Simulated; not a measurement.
# MnS: the cost of one run

Method: reference: DFT PBE, plane waves, PAW, scalar-relativistic, collinear spin.

1 further run of the same task is left out (set aside as unsound or not needed).

### 1 The system as given

Symmetry: Fm-3m, No. 225, cubic system. Conventional cell: a = 5.094 Å, b = 5.094 Å, c = 5.094 Å, α = 90.00°, β = 90.00°, γ = 90.00°. Mn (site symmetry m-3m) has 6 S at 2.55 Å as nearest neighbours. S (site symmetry m-3m) is surrounded by 6 Mn at 2.55 Å.

Coordinates:

```cif
data_structure
_symmetry_space_group_name_H-M 'Fm-3m'
_symmetry_Int_Tables_number 225
_cell_length_a 5.0938
_cell_length_b 5.0938
_cell_length_c 5.0938
_cell_angle_alpha 90.000
_cell_angle_beta 90.000
_cell_angle_gamma 90.000
_cell_volume 132.17
loop_
_atom_site_label
_atom_site_type_symbol
_atom_site_symmetry_multiplicity
_atom_site_Wyckoff_symbol
_atom_site_fract_x
_atom_site_fract_y
_atom_site_fract_z
_atom_site_occupancy
Mn1 Mn 4 a 0.00000 0.00000 0.00000 1
S1 S 4 b 0.00000 0.50000 0.00000 1
```

### 2 The reference run

Input file input.yaml:

```yaml
crystal:
  lattice:
    - [2.54690518, 2.54690518, 0.0]
    - [-2.54690518, 2.54690518, 0.0]
    - [0.0, 0.0, 5.09381035]
  atoms:
    - { symbol: Mn, position: [0.0, 0.0, 0.0], spin: 4.0 }
    - { symbol: Mn, position: [0.5, 0.5, 0.5], spin: -4.0 }
    - { symbol: S, position: [0.0, 0.0, 0.5] }
    - { symbol: S, position: [0.5, 0.5, 0.0] }
kpoints:
  mp_grid: { grid: [5, 5, 4], shift: [0, 0, 0] }
magnetization:
  spin_polarized: true
scf:
  occupations: { method: fermi_dirac, width: 0.0588 }
hamiltonian:
  pseudopotentials: { kind: paw }
  xc: pbe
basis:
  ecutwfc: 420
output:
  forces: true
  stress: true
  eigenvalues: true
```

The run is started by

```bash
> dft run input.yaml --threads 1 --pin off --max-ram 2560MiB --backend cpu --events-out ev --progress --plain --runs-dir out
```

Q: Estimate wall time and peak memory on 1 thread of Arm Neoverse V1, shared host.

About 6.6 s, with a peak of 0.37 GiB.
